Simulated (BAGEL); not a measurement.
# BF3H3N (SMILES [NH3+][B-](F)(F)F): HF/cc-pVDZ (density fitting with qzvpp-jkfit)

What is the energy change on altering one bond length of BF3H3N at HF/cc-pVDZ (density fitting with qzvpp-jkfit)? 

The calculation is run with BAGEL 1.2.2.

## Step 1: Starting point

BF3H3N: 8 atoms, total charge 0, spin state singlet. As SMILES, `[NH3+][B-](F)(F)F`. Geometry: relaxed at PBE0-D4/def2-TZVP.

Bond lengths: N1–B2 1.674 Å, B2–F3 1.368 Å, B2–F4 1.368 Å, B2–F5 1.368 Å, N1–H6 1.015 Å, N1–H7 1.015 Å, N1–H8 1.015 Å. Some angles: N1–B2–F3 104.1°, N1–B2–F4 104.1°, N1–B2–F5 104.1°, F3–B2–F4 114.2°, F3–B2–F5 114.2°, F4–B2–F5 114.2°, B2–N1–H6 110.1°, B2–N1–H7 110.1°, B2–N1–H8 110.1°, H6–N1–H7 108.9°.

## Step 2: A single-point energy at HF/cc-pVDZ (density fitting with qzvpp-jkfit)

Contents of input.json:

```json
{ "bagel" : [

{
  "title" : "molecule",
  "basis" : "cc-pvdz.json",
  "df_basis" : "qzvpp-jkfit",
  "angstrom" : "true",
  "geometry" : [
    { "atom" : "N", "xyz" : [      -0.501800,      -0.052400,       0.645700 ] },
    { "atom" : "B", "xyz" : [       0.531500,       0.038700,      -0.668100 ] },
    { "atom" : "F", "xyz" : [       1.521100,      -0.860400,      -0.378100 ] },
    { "atom" : "F", "xyz" : [      -0.251400,      -0.312100,      -1.733900 ] },
    { "atom" : "F", "xyz" : [       0.943600,       1.343300,      -0.679400 ] },
    { "atom" : "H", "xyz" : [      -1.280300,       0.587300,       0.522000 ] },
    { "atom" : "H", "xyz" : [      -0.006300,       0.194600,       1.496700 ] },
    { "atom" : "H", "xyz" : [      -0.864300,      -0.996100,       0.739300 ] }
  ]
},

{ "title" : "hf" },

{ "title" : "print", "file" : "orbitals.molden", "orbitals" : "true" }

]}
```

The basis set cc-pVDZ is read from a file made from the Basis Set Exchange's data (not shown).

On the command line:

```console
$ BAGEL_NUM_THREADS=1 BAGEL input.json > input.out
```

The program printed:

```text
* using 1 threads per process

  ===============================================================
  ===============================================================

  *** Geometry ***

  { "atom" : "N", "xyz" : [     -0.948265,     -0.099022,      1.220196 ] },
  { "atom" : "B", "xyz" : [      1.004389,      0.073132,     -1.262526 ] },
  { "atom" : "F", "xyz" : [      2.874462,     -1.625920,     -0.714505 ] },
  { "atom" : "F", "xyz" : [     -0.475077,     -0.589784,     -3.276596 ] },
  { "atom" : "F", "xyz" : [      1.783146,      2.538469,     -1.283880 ] },
  { "atom" : "H", "xyz" : [     -2.419416,      1.109836,      0.986437 ] },
  { "atom" : "H", "xyz" : [     -0.011905,      0.367741,      2.828353 ] },
  { "atom" : "H", "xyz" : [     -1.633290,     -1.882356,      1.397075 ] },

  Number of auxiliary basis functions:      437

  Since a DF basis is specified, we compute 2- and 3-index integrals:
    o Being stored without compression. Storage requirement is 0.025 GB

  Number of basis functions:       85
  Number of electrons      :       42

    * METHOD: MOLECULE                             0.18

  *** RHF ***

  === Nuclear Repulsion ===
   191.4391230846

      * DIIS with orbital gradients will be used.

  === RHF iteration (cc-pvdz.json) ===
      0       -379.11843188          0.01783613           0.06
      1       -379.35341257          0.01014385           0.06
      2       -379.43138929          0.00123193           0.06
      3       -379.43250090          0.00043372           0.06
      4       -379.43260070          0.00007282           0.06
      5       -379.43260562          0.00001797           0.06
      6       -379.43260592          0.00000464           0.06
      7       -379.43260595          0.00000107           0.06
      8       -379.43260596          0.00000045           0.06
      9       -379.43260596          0.00000014           0.06
     10       -379.43260596          0.00000003           0.06
     11       -379.43260596          0.00000001           0.06
     12       -379.43260596          0.00000000           0.06
    * SCF iteration converged.

    * Permanent dipole moment:
           (    1.573169,     0.138914,    -2.000642) a.u.

    * METHOD: HF                                   0.89

    * METHOD: PRINT                                0.01

  ===============================================================
```

Run time: 1.2 s. Hardware: 1 thread of Arm Neoverse V2, shared host; peak memory 0.1 GiB.

## Step 3: The distorted shape at the same level

Contents of calc.json:

```json
{ "bagel": [

{
  "title": "molecule",
  "basis": "cc-pvdz.json",
  "df_basis": "qzvpp-jkfit",
  "angstrom": true,
  "geometry": [
    { "atom": "N", "xyz": [   -0.898177,   -0.249988,   -0.035060 ] },
    { "atom": "B", "xyz": [    0.135123,   -0.158888,   -1.348860 ] },
    { "atom": "F", "xyz": [    1.124723,   -1.057988,   -1.058860 ] },
    { "atom": "F", "xyz": [   -0.647777,   -0.509688,   -2.414660 ] },
    { "atom": "F", "xyz": [    0.547223,    1.145712,   -1.360160 ] },
    { "atom": "H", "xyz": [   -1.676677,    0.389712,   -0.158760 ] },
    { "atom": "H", "xyz": [   -0.006300,    0.194600,    1.496700 ] },
    { "atom": "H", "xyz": [   -1.260677,   -1.193688,    0.058540 ] }
  ]
},
{
  "title": "hf"
},
{
  "title": "print",
  "file": "orbitals.molden",
  "orbitals": true
}

]}
```

The basis set cc-pVDZ is read from a file made from the Basis Set Exchange's data (not shown).

On the command line:

```console
$ BAGEL_NUM_THREADS=1 BAGEL calc.json > calc.out
```

The program printed:

```text
* using 1 threads per process

  ===============================================================
  ===============================================================

  *** Geometry ***

  { "atom" : "N", "xyz" : [     -1.697309,     -0.472409,     -0.066254 ] },
  { "atom" : "B", "xyz" : [      0.255345,     -0.300255,     -2.548976 ] },
  { "atom" : "F", "xyz" : [      2.125418,     -1.999308,     -2.000955 ] },
  { "atom" : "F", "xyz" : [     -1.224121,     -0.963171,     -4.563046 ] },
  { "atom" : "F", "xyz" : [      1.034102,      2.165082,     -2.570330 ] },
  { "atom" : "H", "xyz" : [     -3.168460,      0.736449,     -0.300013 ] },
  { "atom" : "H", "xyz" : [     -0.011905,      0.367741,      2.828353 ] },
  { "atom" : "H", "xyz" : [     -2.382334,     -2.255743,      0.110625 ] },

  Number of auxiliary basis functions:      437

  Since a DF basis is specified, we compute 2- and 3-index integrals:
    o Being stored without compression. Storage requirement is 0.025 GB

  Number of basis functions:       85
  Number of electrons      :       42

    * METHOD: MOLECULE                             0.18

  *** RHF ***

  === Nuclear Repulsion ===
   188.5942617645

      * DIIS with orbital gradients will be used.

  === RHF iteration (cc-pvdz.json) ===
      0       -378.89336821          0.01913042           0.06
      1       -379.14858500          0.01277124           0.06
      2       -379.26199370          0.00154172           0.06
      3       -379.26435651          0.00077300           0.06
      4       -379.26481728          0.00017035           0.06
      5       -379.26485842          0.00005488           0.06
      6       -379.26486288          0.00001473           0.06
      7       -379.26486318          0.00000349           0.06
      8       -379.26486319          0.00000132           0.06
      9       -379.26486319          0.00000046           0.06
     10       -379.26486319          0.00000023           0.06
     11       -379.26486319          0.00000012           0.06
     12       -379.26486319          0.00000004           0.06
     13       -379.26486319          0.00000002           0.06
     14       -379.26486319          0.00000001           0.06
    * SCF iteration converged.

    * Permanent dipole moment:
           (    1.407830,     0.056888,    -2.281636) a.u.

    * METHOD: HF                                   1.00

    * METHOD: PRINT                                0.01

  ===============================================================
```

Wall time 1.4 s (1 thread of Arm Neoverse V2, shared host); peak memory 0.1 GiB.

## Step 4: Results

At HF/cc-pVDZ (density fitting with qzvpp-jkfit):

| quantity | value |
| --- | --- |
| first shape: total energy | -379.43261 Eh |
| first shape: dipole moment | 6.48 D |
| first shape: HOMO energy | -14.96 eV |
| first shape: LUMO energy | 3.55 eV |
| first shape: HOMO–LUMO gap | 18.51 eV |
| distorted shape: total energy | -379.26486 Eh |
| distorted shape: dipole moment | 6.82 D |
| distorted shape: HOMO energy | -13.78 eV |
| distorted shape: LUMO energy | -0.90 eV |
| distorted shape: HOMO–LUMO gap | 12.87 eV |
| energy change with the N1–H7 bond stretched from 1.015 to 1.827 Å | 4.565 eV |

What this shows: One bond (distorted shape) is far stretched, which a spin-restricted single reference describes badly; a broken-symmetry solution may lie lower. With the N1–H7 bond stretched from 1.015 to 1.827 Å the energy rises by 4.56 eV (105 kcal/mol). The first shape isn't relaxed at this level, so the change isn't measured from a minimum. A restricted reference can't describe the breaking bond well at this length.
